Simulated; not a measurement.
# P (bcc type): how the settings move a single-point run

Aim: see which settings change the result for P (bcc type), by how much, and at what cost.

Computed with an electronic-structure code (reference: DFT, PBEsol, all-electron LAPW, scalar-relativistic, unless a step's input says otherwise).

1 further run of the same task is left out (set aside as unsound or not needed).

### Step 1. The structure to begin with

Symmetry: Im-3m, No. 229, cubic system. Conventional cell: a = 2.650 Å, b = 2.650 Å, c = 2.650 Å, α = 90.00°, β = 90.00°, γ = 90.00°. P (site symmetry m-3m) has 8 P at 2.29 Å as nearest neighbours.

As a file:

```
P
1.0
    -1.32488    1.32488    1.32488
     1.32488   -1.32488    1.32488
     1.32488    1.32488   -1.32488
P
1
Direct
  0.00000 0.00000 0.00000
```

### Step 2. Baseline

Contents of input.yaml:

```yaml
crystal:
  lattice:
    - [-1.324879222, 1.324879222, 1.324879222]
    - [1.324879222, -1.324879222, 1.324879222]
    - [1.324879222, 1.324879222, -1.324879222]
  atoms:
    - { symbol: P, position: [0.0, 0.0, 0.0] }
kpoints:
  mp_grid: { grid: [17, 17, 17] }
scf:
  occupations: { method: fermi_dirac, width: 0.05 }
hamiltonian:
  xc: pbesol
  pseudopotentials: { kind: all_electron, lapw: { basis_error: 0.001 } }
output:
  forces: true
  stress: true
  eigenvalues: true
  populations: true
```

Started as:

```
dft run input.yaml --threads 1 --pin off --max-ram 2048MiB --backend cpu --events-out ev --progress --plain --runs-dir out
```

From the output:

```text
[...]
Basis set: ecut = 219.35409791913463 eV, 79 PW (Γ), exchange–correlation at level 2
[...]
k-points: 165 of 4913
[...]
SCF iter   1: F=—  HF=-9291.926315 eV  |F-HF|=—  |Δ(HF+E_count)|=         —  Δρ=2.39e-2  dr2=1.88e-2  ethr=1.45e-4  ⟨swp⟩=3.1  Hψ=13540  notcnv=0
preconditioner: auto → none  [metal: Δε(μ)=0.055 eV  Ē_g=19.712 eV  σ=0.050 eV  W_gap=0.26  n_scr=0 (ndim 8)  ℏωp=27.2 eV  f_vac=0.000  D(μ)=0.50/eV (n_scr^D=0)]
SCF iter   2: F=—  HF=-9291.917303 eV  |F-HF|=—  |Δ(HF+E_count)|=   9.01e-3  Δρ=1.21e-2  dr2=4.98e-3  ethr=1.44e-4  ⟨swp⟩=2.0  Hψ=4952  notcnv=0
[...]
SCF iter   4: F=—  HF=-9291.915632 eV  |F-HF|=—  |Δ(HF+E_count)|=   3.83e-6  Δρ=5.17e-5  dr2=1.28e-7  ethr=1.47e-7  ⟨swp⟩=2.0  Hψ=4881  notcnv=0
SCF iter   5: F=-9291.915632 eV  HF=-9291.915632 eV  |F-HF|=9.97e-10  |Δ(HF+E_count)|=   1.17e-7  Δρ=3.83e-7  dr2=2.76e-12  ethr=9.84e-10  ⟨swp⟩=2.0  Hψ=4881  notcnv=0
[...]
SCF converged after 5 iterations
Free energy (F): -9291.915632 eV
[...]
E sigma→0 (E₀):  -9291.913712 eV
[...]
Fermi energy:    21.542264 eV
[...]
  P = ⅓ Tr σ = 91.4799 GPa (914.799 kbar)
[...]
```

Run time: 4.9 s. Hardware: 1 thread of Arm Neoverse V1, shared host; peak memory 0.22 GiB.

### Step 3. The same system, input altered

input.yaml, as its differences from that of step 2:

```diff
@@ -11,2 +11,3 @@
   occupations: { method: fermi_dirac, width: 0.05 }
+  convergence: { dr2_threshold: 0.0001 }
 hamiltonian:
```

Started as:

```
dft run input.yaml --threads 1 --pin off --max-ram 2048MiB --backend cpu --events-out ev --progress --plain --runs-dir out
```

Standard output:

```text
Warning: scf.convergence.dr2_threshold = 1e-4 eV is looser than this run's default, which is 1e-7 eV or tighter. The error in the forces grows as the threshold's square root, so leave the key out unless less accurate forces are enough
Warning: output.stress: scf.convergence.dr2_threshold = 1e-4 eV is looser than the 1e-7 eV advised for a printed stress on datasets or a basis made for the crystal, by an estimate of what a threshold leaves in their stress. Set scf.convergence.dr2_threshold to 1e-7 eV or tighter
P: projections on atomic orbitals take those of the free atom 1s2 2s2 2p6 3s2 3p3, of charge +0.00 (hamiltonian.pseudopotentials.projection_atoms)
LAPW: plane waves up to 7.588 Å⁻¹, error target 1.0e-3 eV per atom; small_component_spin mean_spin; P in spheres of 1.147 Å, 13 of its electrons in bands, Dirac shells []
Engine: dft
Pseudopotentials: kind: all_electron
Pseudopotential: P, LAPW, valence charge 13, Koelling and Harmon's equation, gaussian nucleus
Functional definition: PBEsol
  exchange = pbesol_x
  correlation = pbesol_c
Crystal: 1 atoms, lattice volume = 9.302 Å³
Basis set: ecut = 219.35409791913463 eV, 79 PW (Γ), exchange–correlation at level 2
Bands: 11, of which v1, the nominal top of the filled ones, is band 7 counted from 1 (6 counted from 0)
Symmetry: 48 space group operations
Space group: Im-3m (ITA 229), of the structure as read, at distance tolerance 2.1e-5 Å
k-points: 165 of 4913
Non-local potential: P, projectors of the file, none
Initial density: superposition of atomic densities (chi_scale 0.1, normalization cell)
Initial wavefunctions: plane waves of lowest kinetic energy (no species holds an atomic orbital)
Functional: x = pbesol(κ = 0.804, μ = 0.12345679012345678), c = pbesol(β = 0.046)
iter 1 solved again at ethr=1.45e-4 eV; its pass at ethr=1.00e-1 eV (dr2=1.89e-2 eV) is discarded
SCF iter   1: F=—  HF=-9291.926315 eV  |F-HF|=—  |Δ(HF+E_count)|=         —  Δρ=2.39e-2  dr2=1.88e-2  ethr=1.45e-4  ⟨swp⟩=3.1  Hψ=13540  notcnv=0
preconditioner: auto → none  [metal: Δε(μ)=0.055 eV  Ē_g=19.712 eV  σ=0.050 eV  W_gap=0.26  n_scr=0 (ndim 8)  ℏωp=27.2 eV  f_vac=0.000  D(μ)=0.50/eV (n_scr^D=0)]
SCF iter   2: F=—  HF=-9291.917303 eV  |F-HF|=—  |Δ(HF+E_count)|=   9.01e-3  Δρ=1.21e-2  dr2=4.98e-3  ethr=1.44e-4  ⟨swp⟩=2.0  Hψ=4952  notcnv=0
iter 3 solved again at ethr=1.47e-7 eV; its pass at ethr=3.83e-5 eV (dr2=1.90e-5 eV) is discarded
SCF iter   3: F=—  HF=-9291.915636 eV  |F-HF|=—  |Δ(HF+E_count)|=   1.67e-3  Δρ=6.99e-4  dr2=1.90e-5  ethr=1.47e-7  ⟨swp⟩=2.0  Hψ=8444  notcnv=0
SCF iter   4: F=-9291.915632 eV  HF=-9291.915632 eV  |F-HF|=1.42e-7  |Δ(HF+E_count)|=   3.84e-6  Δρ=5.17e-5  dr2=1.28e-7  ethr=1.47e-7  ⟨swp⟩=2.0  Hψ=4881  notcnv=0
SCF 1 converged in 4 iterations: F = -9291.915632 eV  dr2 = 1.28e-7
SCF converged after 4 iterations
Free energy (F): -9291.915632 eV
Harris-Foulkes:  -9291.915632 eV  (|F-HF|=1.42e-7)
Internal energy: -9291.911792 eV  (E = F + TS)
E sigma→0 (E₀):  -9291.913712 eV
Entropy (-TS):   -0.003840 eV (-3.840 meV/atom)
Fermi energy:    21.542095 eV
--- Per-component energies (eV) ---
  E_band       = -820.735447
  E_kinetic    = 9338.453238
  E_xc         = -620.854615
  E_electrostatic = -18009.510414  (all electrons and nuclei)
  E_smearing   = -0.003840  (= −TS)
  E_closure    = 0.000000  (closes the sum)
  E_atoms      = -9287.603935  (free atoms, spherical and without spin; not in F)
  Σ components = -9291.915632   (vs F -9291.915632, Δ=0.00e0)
  Basis errors (estimates in eV, not in F): energy 5.5e-4 per atom: plane waves 5.3e-4 (2.7e-4 summed), levels above the bands 1.7e-135, relativity 1.7e-9, radial functions 2.0e-5, core shells 6.4e-16; eigenvalues (radial functions only) 4.3e-5; not estimated: angular momenta, meshes, grids; target (lapw.basis_error) 1.0e-3; muffin-tin radii P 1.147 Å
--- Forces (eV/Å), atoms counted from 1 ---
  atom   1  P      0.00000000     0.00000000     0.00000000
  max |Σ_I F_I| component: 2.36e-32 eV/Å
--- Stress (GPa, compression-positive) ---
       91.479007       0.000000      -0.000000
        0.000000      91.479007       0.000000
       -0.000000       0.000000      91.479007
  P = ⅓ Tr σ = 91.4790 GPa (914.790 kbar)
--- Band table (eV; the first three rows and the last of 165) ---
  k-point 0: bands = ["-147.6570", "-98.3967", "-98.3967", "-98.3967", "-0.2633", "33.9752", "33.9752", "33.9752", "34.4203", "34.4203", "34.4203"]
  k-point 1: bands = ["-147.6568", "-98.3972", "-98.3969", "-98.3966", "-0.1221", "31.8555", "32.3447", "33.7554", "33.9895", "35.7655", "36.2750"]
  k-point 2: bands = ["-147.6565", "-98.3988", "-98.3975", "-98.3966", "0.3009", "28.8947", "30.7394", "32.9679", "33.1559", "36.0573", "38.0207"]
  k-point 164: bands = ["-147.6510", "-98.4097", "-98.4096", "-98.4096", "16.7647", "17.8576", "17.8576", "21.3172", "21.5083", "22.4927", "49.3516"]
--- Löwdin populations: 1 site ---
  site symbol       q [e]
     0      P     14.8012
  spilling = 0.013250 (of n_electrons = 15.000000)
```

It took 4.7 s on 1 thread of Arm Neoverse V1, shared host; peak memory 0.23 GiB.

### Step 4. Can this result be trusted?

This run ends as converged, with warnings (force scf threshold loose, stress scf threshold loose). Its log warns: «scf.convergence.dr2_threshold = 1e-4 eV is looser than this run's default, which is 1e-7 eV or tighter. The error in the forces grows as the threshold's square root ...»

The threshold asked is loose, but the program put off the close and ended at dr2 = 1.3e-7, so little accuracy was lost here.

The way back: delete scf.convergence.dr2_threshold (the default then holds).

Same state: the changed convergence setting leaves the energy within 0.5 meV/atom. Cost: 4 SCF cycles against 5.

### Step 5. Side by side

| run | ending | energy change | pressure (GPa) | gap (eV) | force (eV/Å) | cycles | time |
| --- | --- | --- | --- | --- | --- | --- | --- |
| reference | converged | 0 | 91.5 | 0.00 | 0.00 | 5 | 4.9 s |
| 1: dr2_threshold 0.0001 | converged | 0.0 meV/atom | 91.5 | 0.00 | 0.00 | 4 | 4.7 s |

Residual by cycle in the longest SCF loop of each run; runs are numbered as in the table. The quantity is the density residual dr2, in eV.

| cycle | reference | run 1 |
| --- | --- | --- |
| 1 | 0.0188 | 0.0188 |
| 2 | 0.00498 | 0.00498 |
| 3 | 1.9e-5 | 1.9e-5 |
| 4 | 1.3e-7 | 1.3e-7 |
| 5 | 2.8e-12 | - |

Same state: the changed convergence setting leaves the energy within 0.5 meV/atom. Cost: 4 SCF cycles against 5. The structure is not at rest: the sound run finds 91 GPa, so these are no properties of the relaxed crystal. 
